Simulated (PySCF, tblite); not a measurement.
# C₄H₉Al: Lewis adducts, part 2 of 3

tblite 0.8.0 and PySCF 2.14.0. Atoms count from 0.

### Step 10. Single point (C4H9AlF−): wB97X-D3(BJ)/ma-def2-SVP

Geometry: PBE0-D3(BJ)/ma-def2-SVP.

Job settings and geometry (Å):

```
{"job": {"kind": "sp", "xc": "wB97X", "basis": "ma-def2-SVP", "d3": "d3bj", "grid": 2}, "charge": -1, "multiplicity": 1}
C      0.183235    -0.874588    -0.733906
C     -1.075447    -0.585742     0.100993
C     -1.135431     0.901115     0.480706
Al     0.806519     1.334925     0.887280
C      1.441508    -0.376162    -0.007017
H      0.221843    -1.951704    -1.003137
H      0.079145    -0.332737    -1.695546
H     -1.977636    -0.945956    -0.438314
H     -1.017166    -1.195119     1.024807
H     -1.864955     1.088571     1.289804
H     -1.479284     1.492536    -0.392638
H      1.373694     2.750564     0.275989
H      2.303300    -0.298709    -0.695158
H      1.733256    -1.104458     0.776560
F      1.150961     1.330912     2.603947
```

The program printed:

```text
coarse grid: 12640 points
cycle   1  E = -499.9501516890  dE =  3.102e-01  |g| = 6.544e-01  |ddm| = 3.889e+00
cycle   2  E = -499.9618944505  dE = -1.174e-02  |g| = 7.334e-01  |ddm| = 1.578e+00
cycle   3  E = -500.0495815415  dE = -8.769e-02  |g| = 5.693e-02  |ddm| = 6.608e-01
cycle   4  E = -500.0503657465  dE = -7.842e-04  |g| = 3.431e-02  |ddm| = 1.682e-01
cycle   5  E = -500.0506814599  dE = -3.157e-04  |g| = 3.270e-03  |ddm| = 7.055e-02
cycle   6  E = -500.0506867635  dE = -5.304e-06  |g| = 1.085e-03  |ddm| = 2.241e-02
final grid: 116680 points
cycle   7  E = -500.1216578943  dE = -1.638e-05  |g| = 5.359e-03  |ddm| = 2.945e-02
cycle   8  E = -500.1216576435  dE =  2.508e-07  |g| = 5.817e-03  |ddm| = 8.915e-03
cycle   9  E = -500.1216629783  dE = -5.335e-06  |g| = 2.821e-04  |ddm| = 4.118e-03
cycle  10  E = -500.1216629970  dE = -1.872e-08  |g| = 1.694e-04  |ddm| = 7.772e-04
cycle  11  E = -500.1216630054  dE = -8.339e-09  |g| = 1.652e-05  |ddm| = 3.770e-04
converged SCF energy = -500.1216630054
```

Run time: 6.8 s. Hardware: 1 thread of Arm Neoverse V1, shared host; peak memory 0.88 GiB.

### Step 11. Geometry optimisation with GFN2-xTB

This step treats C₄H₁₀AlO−, `[OH][AlH-]1[CH2]CC[CH2]1`.

Job settings and geometry (Å):

```
{"job": {"kind": "relax", "xc": "GFN2-xTB", "basis": "xTB"}, "charge": -1, "multiplicity": 1}
C      0.318300    -0.887500    -0.757000
C     -1.025900    -0.621000    -0.020900
C     -1.183400     0.861000     0.317200
Al     0.656900     1.409600     0.666000
C      1.492800    -0.247500    -0.002900
H      0.432700    -1.965800    -0.924700
H      0.216800    -0.428100    -1.770700
H     -1.852100    -1.036100    -0.564800
H     -0.977400    -1.204500     0.949700
H     -1.968400     1.051000     1.096900
H     -1.565300     1.400100    -0.594700
H      1.270900     2.701400     1.341200
H      2.377400    -0.137500    -0.635000
H      1.813200    -0.887400     0.825500
O      1.106300     2.516400    -0.871400
H      1.330800     3.044200    -1.616900
```

The program printed:

```text
step      E/eV     max force
  0    -516.82453    5.840
  1    -517.40527    4.404
  2    -517.91540    3.113
  3    -518.04442    1.202
  4    -518.13870    1.118
  5    -518.20604    0.982
  6    -518.26969    0.743
  7    -518.31476    0.601
  8    -518.33855    0.522
  9    -518.35318    0.412
 10    -518.36493    0.365
 11    -518.37750    0.594
 12    -518.39626    0.715
 13    -518.41862    0.573
 14    -518.43650    0.320
 15    -518.44710    0.226
 16    -518.45176    0.167
 17    -518.45469    0.171
 18    -518.45832    0.139
 19    -518.46217    0.187
 20    -518.46598    0.175
 21    -518.46873    0.122
 22    -518.47069    0.113
 23    -518.47252    0.124
 24    -518.47478    0.154
 25    -518.47727    0.162
 26    -518.47939    0.119
 27    -518.48096    0.085
 28    -518.48234    0.078
 29    -518.48365    0.092
 30    -518.48460    0.078
 31    -518.48526    0.064
 32    -518.48597    0.069
 33    -518.48696    0.081
 34    -518.48816    0.098
 35    -518.48926    0.086
 36    -518.49019    0.074
 37    -518.49125    0.095
 38    -518.49279    0.111
 39    -518.49465    0.105
 40    -518.49629    0.110
 41    -518.49756    0.092
 42    -518.49860    0.078
 43    -518.49954    0.071
 44    -518.50029    0.059
 45    -518.50084    0.067
 46    -518.50136    0.065
 47    -518.50199    0.113
 48    -518.50301    0.115
 49    -518.50471    0.109
 50    -518.50622    0.081
 51    -518.50753    0.090
 52    -518.50953    0.098
 53    -518.51189    0.118
 54    -518.51422    0.099
 55    -518.51603    0.106
 56    -518.51750    0.096
 57    -518.51873    0.095
 58    -518.51964    0.131
 59    -518.52098    0.071
 60    -518.52256    0.096
 61    -518.52390    0.101
 62    -518.52538    0.104
 63    -518.52711    0.079
 64    -518.52859    0.085
 65    -518.52937    0.087
 66    -518.52997    0.085
 67    -518.53046    0.057
 68    -518.53111    0.066
 69    -518.53174    0.064
 70    -518.53209    0.056
 71    -518.53225    0.034
 72    -518.53233    0.019
 73    -518.53243    0.024
 74    -518.53252    0.021
 75    -518.53259    0.018
 76    -518.53266    0.017
 77    -518.53273    0.020
 78    -518.53282    0.024
 79    -518.53294    0.030
 80    -518.53309    0.034
 81    -518.53325    0.030
 82    -518.53341    0.030
 83    -518.53355    0.030
 84    -518.53370    0.027
 85    -518.53388    0.037
 86    -518.53408    0.034
 87    -518.53423    0.022
 88    -518.53430    0.015
 89    -518.53432    0.010
```

Along the way: (not every step is listed)

| step | energy from step 0 (eV) | largest force (eV/Å) |
| --- | --- | --- |
| 0 | 0.0000 | 5.8404 |
| 1 | -0.5807 | 4.4039 |
| 2 | -1.0909 | 3.1126 |
| 3 | -1.2199 | 1.2017 |
| 4 | -1.3142 | 1.1184 |
| 5 | -1.3815 | 0.9824 |
| 6 | -1.4452 | 0.7433 |
| 7 | -1.4902 | 0.6009 |
| 8 | -1.5140 | 0.5223 |
| 15 | -1.6226 | 0.2263 |
| 22 | -1.6462 | 0.1133 |
| 29 | -1.6591 | 0.0921 |
| 36 | -1.6657 | 0.0742 |
| 43 | -1.6750 | 0.0709 |
| 50 | -1.6817 | 0.0806 |
| 57 | -1.6942 | 0.0954 |
| 64 | -1.7041 | 0.0845 |
| 71 | -1.7077 | 0.0340 |
| 78 | -1.7083 | 0.0243 |
| 84 | -1.7092 | 0.0273 |
| 85 | -1.7093 | 0.0370 |
| 86 | -1.7096 | 0.0338 |
| 87 | -1.7097 | 0.0225 |
| 88 | -1.7098 | 0.0149 |
| 89 | -1.7098 | 0.0103 |

Close pairs (by a distance rule), those that changed most:

| bond | before (Å) | after (Å) | change (Å) |
| --- | --- | --- | --- |
| Al3–O14 | 1.947 | 1.677 | -0.270 |
| C2–Al3 | 1.952 | 2.063 | +0.112 |
| Al3–C4 | 1.973 | 2.072 | +0.099 |
| C1–H8 | 1.134 | 1.095 | -0.038 |
| C1–H7 | 1.073 | 1.106 | +0.033 |
| C0–C1 | 1.556 | 1.527 | -0.028 |
| C2–H10 | 1.126 | 1.104 | -0.023 |
| C0–H6 | 1.118 | 1.096 | -0.022 |

The final coordinates are the input of the step that follows.

### Step 12. Harmonic vibrations with GFN2-xTB

Job settings and geometry (Å):

```
{"job": {"kind": "ir", "xc": "GFN2-xTB", "basis": "xTB"}, "charge": -1, "multiplicity": 1}
C      0.244950    -1.022775    -0.668908
C     -0.942950    -0.569675     0.177358
C     -1.194193     0.922458    -0.047176
Al     0.728355     1.618362     0.229561
C      1.498865    -0.240423    -0.263491
H      0.380054    -2.116243    -0.577799
H      0.012705    -0.816667    -1.719769
H     -1.828719    -1.192499    -0.047951
H     -0.690846    -0.730576     1.231107
H     -1.978785     1.247421     0.654956
H     -1.645468     1.039972    -1.047350
H      0.967232     1.926968     1.784445
H      2.271709    -0.398274    -1.033810
H      1.908866    -0.721238     0.641077
O      1.231691     2.946853    -0.662096
H      1.479896     3.674543    -1.212526
```

The program printed:

```text
mode    cm-1     km/mol
  1      60.5      3.97
  2     148.2      0.31
  3     206.4      1.80
  4     230.8      1.45
  5     305.8     13.44
  6     332.3     69.06
  7     334.5     61.88
  8     417.0     23.15
  9     421.5     13.37
 10     510.5     58.18
 11     520.4     25.86
 12     573.2     83.22
 13     634.4    277.25
 14     661.6    203.32
 15     810.8    324.28
 16     869.4     21.18
 17     896.2      2.03
 18     924.5      1.51
 19    1016.2      5.62
 20    1047.3      8.56
 21    1076.4     34.69
 22    1121.7      1.80
 23    1189.6      0.91
 24    1234.7      0.57
 25    1280.1      4.07
 26    1281.3      2.08
 27    1346.7      8.14
 28    1347.2     15.72
 29    1470.0    589.89
 30    1498.6     12.40
 31    1502.6     33.43
 32    1517.3      7.15
 33    1524.9      8.61
 34    2763.5    112.31
 35    2778.8    373.45
 36    2805.0     24.70
 37    2810.9    348.61
 38    2842.9    195.86
 39    2846.0    150.17
 40    2914.6     51.45
 41    2921.3    205.79
 42    3770.2     14.07
ZPE 327.572  H(298)-E 352.208  G(298)-E 244.196 kJ/mol  S 362.27 J/(mol K)
```

The strongest bands and the atoms that carry them (share of the mass-weighted mode):

| cm⁻¹ | km/mol | atoms |
| --- | --- | --- |
| 634 | 277.2 | H11 66 % |
| 662 | 203.3 | H11 40 % |
| 811 | 324.3 | Al3 46 %, O14 40 % |
| 1470 | 589.9 | H11 93 % |
| 2779 | 373.4 | H5 64 %, H7 24 % |
| 2811 | 348.6 | H10 30 %, H12 25 %, H13 22 %, H9 12 % |
| 2843 | 195.9 | H12 47 %, H13 46 % |
| 2921 | 205.8 | H8 77 %, H6 14 % |

### Step 13. Geometry optimisation at PBE0-D3(BJ)/ma-def2-SVP

This step treats C4H10AlO−, `[OH][AlH-]1[CH2]CC[CH2]1`.

The job, as its differences from that of step 12:

```diff
@@ -1,2 +1,2 @@
-{"job": {"kind": "ir", "xc": "GFN2-xTB", "basis": "xTB"}, "charge": -1, "multiplicity": 1}
+{"job": {"xc": "PBE0", "basis": "ma-def2-SVP", "d3": "d3bj", "grid": 1, "kind": "geom"}, "charge": -1, "multiplicity": 1}
 C      0.244950    -1.022775    -0.668908
```

The program printed:

```text
step   0  E = -475.56239330  max force = 0.032577
step   1  E = -475.56922196  max force = 0.006091
step   2  E = -475.57483064  max force = 0.009775
step   3  E = -475.57569458  max force = 0.005918
step   4  E = -475.57667963  max force = 0.009383
step   5  E = -475.57703664  max force = 0.003379
step   6  E = -475.57714464  max force = 0.001923
step   7  E = -475.57720801  max force = 0.000751
step   8  E = -475.57724617  max force = 0.001343
step   9  E = -475.57737767  max force = 0.003024
step  10  E = -475.57743718  max force = 0.002205
step  11  E = -475.57746551  max force = 0.000417
step  12  E = -475.57747016  max force = 0.000363
optimisation converged
```

Run time: 2.1 min. Hardware: 1 thread of Arm Neoverse V1, shared host; peak memory 0.66 GiB.

Along the way:

| step | energy from step 0 (eV) | largest force component (eV/Å) |
| --- | --- | --- |
| 0 | 0.0000 | 1.6752 |
| 1 | -0.1858 | 0.3132 |
| 2 | -0.3384 | 0.5027 |
| 3 | -0.3619 | 0.3043 |
| 4 | -0.3888 | 0.4825 |
| 5 | -0.3985 | 0.1738 |
| 6 | -0.4014 | 0.0989 |
| 7 | -0.4031 | 0.0386 |
| 8 | -0.4042 | 0.0691 |
| 9 | -0.4077 | 0.1555 |
| 10 | -0.4094 | 0.1134 |
| 11 | -0.4101 | 0.0214 |
| 12 | -0.4103 | 0.0187 |

Distances of close pairs at the start and the end, largest changes first:

| bond | before (Å) | after (Å) | change (Å) |
| --- | --- | --- | --- |
| Al3–O14 | 1.677 | 1.805 | +0.128 |
| Al3–H11 | 1.603 | 1.640 | +0.037 |
| Al3–C4 | 2.072 | 2.044 | -0.028 |
| C2–Al3 | 2.063 | 2.046 | -0.017 |
| O14–H15 | 0.946 | 0.960 | +0.014 |
| C0–H6 | 1.096 | 1.109 | +0.014 |
| C1–H8 | 1.095 | 1.108 | +0.013 |
| C0–C1 | 1.527 | 1.537 | +0.010 |

The final coordinates are the input of the step that follows.

| at the end point | value |
| --- | --- |
| point group (found at 0.08 Å tolerance) | C1 |
| rotational constants (GHz, main isotopes) | 4.340, 2.104, 1.727 |

### Step 14. Single point (C4H10AlO−): wB97X-D3(BJ)/ma-def2-SVP

Geometry: PBE0-D3(BJ)/ma-def2-SVP.

Job settings and geometry (Å):

```
{"job": {"kind": "sp", "xc": "wB97X", "basis": "ma-def2-SVP", "d3": "d3bj", "grid": 2}, "charge": -1, "multiplicity": 1}
C      0.297131    -0.926008    -0.723480
C     -0.961673    -0.580870     0.088780
C     -1.131940     0.940318     0.196705
Al     0.787419     1.629949     0.360896
C      1.520790    -0.212203    -0.134379
H      0.409647    -2.029471    -0.796023
H      0.135397    -0.577973    -1.764388
H     -1.845008    -1.102265    -0.339016
H     -0.830294    -1.004966     1.104428
H     -1.837229     1.216216     1.002235
H     -1.573550     1.331950    -0.743814
H      1.253253     2.200273     1.826650
H      2.378041    -0.221939    -0.833314
H      1.856814    -0.746121     0.778019
O      1.153775     2.923095    -0.844575
H      0.838527     2.734469    -1.731108
```

The program printed:

```text
coarse grid: 13256 points
cycle   1  E = -475.8798592611  dE =  4.003e-01  |g| = 7.794e-01  |ddm| = 4.065e+00
cycle   2  E = -475.8739395355  dE =  5.920e-03  |g| = 8.839e-01  |ddm| = 2.809e+00
cycle   3  E = -476.0227353048  dE = -1.488e-01  |g| = 7.050e-02  |ddm| = 1.624e+00
cycle   4  E = -476.0238689587  dE = -1.134e-03  |g| = 3.584e-02  |ddm| = 1.718e-01
cycle   5  E = -476.0242262458  dE = -3.573e-04  |g| = 4.993e-03  |ddm| = 7.635e-02
cycle   6  E = -476.0242366336  dE = -1.039e-05  |g| = 1.102e-03  |ddm| = 2.473e-02
cycle   7  E = -476.0242372827  dE = -6.490e-07  |g| = 4.506e-04  |ddm| = 8.061e-03
final grid: 121656 points
cycle   8  E = -476.0982952808  dE = -1.820e-05  |g| = 3.927e-03  |ddm| = 3.225e-02
cycle   9  E = -476.0982949155  dE =  3.654e-07  |g| = 4.446e-03  |ddm| = 9.153e-03
cycle  10  E = -476.0982985942  dE = -3.679e-06  |g| = 2.209e-04  |ddm| = 4.624e-03
cycle  11  E = -476.0982986083  dE = -1.412e-08  |g| = 1.493e-04  |ddm| = 8.401e-04
cycle  12  E = -476.0982986147  dE = -6.349e-09  |g| = 1.839e-05  |ddm| = 3.081e-04
converged SCF energy = -476.0982986147
```

Run time: 7.7 s. Hardware: 1 thread of Arm Neoverse V1, shared host; peak memory 0.89 GiB.

### Step 15. Geometry optimisation with GFN2-xTB

This step treats C₆H₁₅AlO, `C[O+](C)[AlH-]1[CH2]CC[CH2]1`.

Job settings and geometry (Å):

```
{"job": {"kind": "relax", "xc": "GFN2-xTB", "basis": "xTB"}, "charge": 0, "multiplicity": 1}
C      0.318300    -0.887500    -0.757000
C     -1.025900    -0.621000    -0.020900
C     -1.183400     0.861000     0.317200
Al     0.656900     1.409600     0.666000
C      1.492800    -0.247500    -0.002900
H      0.432700    -1.965800    -0.924700
H      0.216800    -0.428100    -1.770700
H     -1.852100    -1.036100    -0.564800
H     -0.977400    -1.204500     0.949700
H     -1.968400     1.051000     1.096900
H     -1.565300     1.400100    -0.594700
H      1.270900     2.701400     1.341200
H      2.377400    -0.137500    -0.635000
H      1.813200    -0.887400     0.825500
O      0.731300     1.207600     2.638300
C      1.909200     0.911700     3.351500
C     -0.375100     1.318600     3.469100
H      2.725100     0.818900     2.592300
H      2.166700     1.716900     4.061500
H      1.856600    -0.043200     3.896200
H     -0.580800     0.391400     4.035100
H     -1.250100     1.534200     2.831500
H     -0.246000     2.151700     4.219500
```

The program printed:

```text
step      E/eV     max force
  0    -696.07009    1.912
  1    -696.30030    1.448
  2    -696.42059    1.242
  3    -696.52857    0.984
  4    -696.62909    0.649
  5    -696.67661    0.609
  6    -696.70417    0.545
  7    -696.72948    0.440
  8    -696.75107    0.437
  9    -696.77088    0.403
 10    -696.78353    0.307
 11    -696.79090    0.206
 12    -696.79746    0.308
 13    -696.80504    0.354
 14    -696.81262    0.279
 15    -696.81902    0.233
 16    -696.82379    0.202
 17    -696.82721    0.161
 18    -696.82960    0.156
 19    -696.83144    0.092
 20    -696.83323    0.122
 21    -696.83538    0.116
 22    -696.83801    0.172
 23    -696.84092    0.165
 24    -696.84347    0.099
 25    -696.84508    0.089
 26    -696.84600    0.073
 27    -696.84676    0.065
 28    -696.84751    0.054
 29    -696.84819    0.053
 30    -696.84873    0.053
 31    -696.84921    0.056
 32    -696.84977    0.063
 33    -696.85042    0.062
 34    -696.85101    0.050
 35    -696.85143    0.042
 36    -696.85175    0.038
 37    -696.85211    0.044
 38    -696.85254    0.047
 39    -696.85298    0.046
 40    -696.85336    0.044
 41    -696.85371    0.041
 42    -696.85409    0.039
 43    -696.85454    0.047
 44    -696.85503    0.044
 45    -696.85558    0.063
 46    -696.85623    0.077
 47    -696.85700    0.083
 48    -696.85779    0.072
 49    -696.85849    0.053
 50    -696.85910    0.058
 51    -696.85966    0.052
 52    -696.86021    0.069
 53    -696.86075    0.057
 54    -696.86125    0.050
 55    -696.86177    0.054
 56    -696.86238    0.069
 57    -696.86303    0.079
 58    -696.86363    0.054
 59    -696.86419    0.050
 60    -696.86478    0.048
 61    -696.86541    0.079
 62    -696.86606    0.081
 63    -696.86666    0.053
 64    -696.86723    0.051
 65    -696.86778    0.049
 66    -696.86835    0.062
 67    -696.86896    0.056
 68    -696.86967    0.062
 69    -696.87061    0.073
 70    -696.87187    0.104
 71    -696.87332    0.102
 72    -696.87462    0.112
 73    -696.87594    0.076
 74    -696.87691    0.061
 75    -696.87746    0.061
 76    -696.87814    0.050
 77    -696.87862    0.056
 78    -696.87906    0.049
 79    -696.87942    0.046
 80    -696.87974    0.041
 81    -696.88005    0.044
 82    -696.88038    0.050
 83    -696.88082    0.059
 84    -696.88119    0.054
 85    -696.88152    0.042
 86    -696.88180    0.037
 87    -696.88209    0.047
 88    -696.88238    0.038
 89    -696.88263    0.031
 90    -696.88280    0.030
 91    -696.88295    0.025
 92    -696.88309    0.027
 93    -696.88324    0.031
 94    -696.88340    0.031
 95    -696.88354    0.026
 96    -696.88367    0.022
 97    -696.88381    0.026
 98    -696.88392    0.027
 99    -696.88401    0.016
100    -696.88408    0.013
101    -696.88413    0.013
102    -696.88417    0.014
103    -696.88421    0.012
104    -696.88426    0.014
105    -696.88432    0.014
106    -696.88438    0.019
107    -696.88445    0.022
108    -696.88453    0.024
109    -696.88463    0.021
110    -696.88474    0.024
111    -696.88484    0.024
112    -696.88492    0.018
113    -696.88499    0.017
114    -696.88506    0.017
115    -696.88512    0.014
116    -696.88518    0.013
117    -696.88523    0.016
118    -696.88529    0.016
119    -696.88536    0.017
120    -696.88543    0.017
121    -696.88551    0.016
122    -696.88556    0.014
123    -696.88561    0.015
124    -696.88565    0.018
125    -696.88570    0.017
126    -696.88574    0.014
127    -696.88579    0.020
128    -696.88583    0.021
129    -696.88587    0.015
130    -696.88590    0.012
131    -696.88592    0.010
132    -696.88594    0.010
```

Relaxation path: (not every step is listed)

| step | energy from step 0 (eV) | largest force (eV/Å) |
| --- | --- | --- |
| 0 | 0.0000 | 1.9125 |
| 1 | -0.2302 | 1.4484 |
| 2 | -0.3505 | 1.2417 |
| 3 | -0.4585 | 0.9842 |
| 4 | -0.5590 | 0.6486 |
| 5 | -0.6065 | 0.6088 |
| 6 | -0.6341 | 0.5452 |
| 7 | -0.6594 | 0.4402 |
| 8 | -0.6810 | 0.4369 |
| 19 | -0.7613 | 0.0921 |
| 30 | -0.7786 | 0.0533 |
| 41 | -0.7836 | 0.0413 |
| 52 | -0.7901 | 0.0689 |
| 63 | -0.7966 | 0.0526 |
| 74 | -0.8068 | 0.0608 |
| 85 | -0.8114 | 0.0418 |
| 96 | -0.8136 | 0.0224 |
| 107 | -0.8144 | 0.0225 |
| 118 | -0.8152 | 0.0159 |
| 127 | -0.8157 | 0.0201 |
| 128 | -0.8157 | 0.0208 |
| 129 | -0.8158 | 0.0153 |
| 130 | -0.8158 | 0.0118 |
| 131 | -0.8158 | 0.0105 |
| 132 | -0.8158 | 0.0098 |

Close pairs (by a distance rule), those that changed most:

| bond | before (Å) | after (Å) | change (Å) |
| --- | --- | --- | --- |
| Al3–O14 | 1.984 | 1.916 | -0.068 |
| C2–Al3 | 1.952 | 2.010 | +0.058 |
| C1–H8 | 1.134 | 1.094 | -0.039 |
| Al3–C4 | 1.973 | 2.009 | +0.036 |
| C16–H22 | 1.129 | 1.094 | -0.035 |
| C15–H17 | 1.118 | 1.091 | -0.028 |
| C2–H9 | 1.123 | 1.097 | -0.025 |
| C2–H10 | 1.126 | 1.102 | -0.025 |

The final coordinates are the input of the step that follows.

### Step 16. Harmonic vibrations with GFN2-xTB

Job settings and geometry (Å):

```
{"job": {"kind": "ir", "xc": "GFN2-xTB", "basis": "xTB"}, "charge": 0, "multiplicity": 1}
C      0.313673    -0.786512    -0.839889
C     -1.087420    -0.581245    -0.257684
C     -1.243900     0.857766     0.281318
Al     0.642413     1.165595     0.902752
C      1.387471    -0.581315     0.248684
H      0.385077    -1.778851    -1.299979
H      0.466947    -0.046419    -1.632014
H     -1.842931    -0.808418    -1.018578
H     -1.224783    -1.295254     0.559813
H     -2.171634     0.917465     0.864531
H     -1.416764     1.516449    -0.584495
H      1.428403     2.503106     0.703092
H      2.371572    -0.612610    -0.234778
H      1.365536    -1.459914     0.910905
O      0.694523     1.215124     2.817047
C      1.998122     1.265511     3.350578
C     -0.329831     1.179276     3.784689
H      2.670553     1.272488     2.491938
H      2.143433     2.175734     3.938519
H      2.199965     0.388343     3.971321
H     -0.229962     0.297262     4.424214
H     -1.268002     1.130830     3.235156
H     -0.309259     2.081146     4.403777
```

The program printed:

```text
mode    cm-1     km/mol
  1      34.7      1.80
  2      41.4      1.93
  3      87.6      0.67
  4     140.9      0.36
  5     163.1      0.30
  6     169.6      1.54
  7     221.6      0.01
  8     231.8      2.63
  9     265.1      1.78
 10     271.7      4.62
 11     328.8     17.56
 12     418.1     16.78
 13     439.7     20.42
 14     448.2     46.81
 15     517.3     85.31
 16     565.1     33.31
 17     609.8     54.21
 18     646.0    388.09
 19     684.2    289.88
 20     863.1     18.96
 21     885.0      1.41
 22     912.9      3.56
 23     933.2     70.38
 24    1000.6      0.82
 25    1032.6      7.60
 26    1057.4      9.97
 27    1066.8     36.24
 28    1114.4      2.31
 29    1115.3      1.55
 30    1135.4     44.86
 31    1149.0      3.24
 32    1177.1      0.38
 33    1210.8      0.66
 34    1214.4      4.67
 35    1266.6      1.36
 36    1272.0      0.97
 37    1338.4      6.28
 38    1344.3      4.22
 39    1386.1      8.21
 40    1395.6      2.70
 41    1443.0      4.04
 42    1453.5     16.64
 43    1466.5      7.79
 44    1476.7      2.87
 45    1477.7      2.63
 46    1484.5      3.42
 47    1498.8      0.41
 48    1507.6      0.75
 49    1687.8    491.93
 50    2849.8     28.69
 51    2855.5     94.41
 52    2892.3     52.26
 53    2899.3     67.38
 54    2905.1     81.25
 55    2906.5    154.32
 56    2935.7    104.88
 57    2942.7     94.87
 58    2952.5     36.68
 59    2958.5     21.11
 60    2962.4     23.00
 61    2966.0     29.67
 62    2998.3      4.83
 63    3031.6      0.94
ZPE 506.666  H(298)-E 540.053  G(298)-E 411.714 kJ/mol  S 430.45 J/(mol K)
```

Which atoms move in the most intense modes:

| cm⁻¹ | km/mol | atoms |
| --- | --- | --- |
| 517 | 85.3 | H11 43 %, C2 10 % |
| 646 | 388.1 | H11 57 %, Al3 21 % |
| 684 | 289.9 | H11 20 %, Al3 18 %, C2 14 %, C4 13 % |
| 1688 | 491.9 | H11 96 % |
| 2856 | 94.4 | H13 78 % |
| 2906 | 154.3 | H7 60 %, H12 17 % |
| 2936 | 104.9 | H6 74 %, H5 15 % |
| 2943 | 94.9 | H8 81 %, H7 10 % |

(Continued in part 3 of 3.)
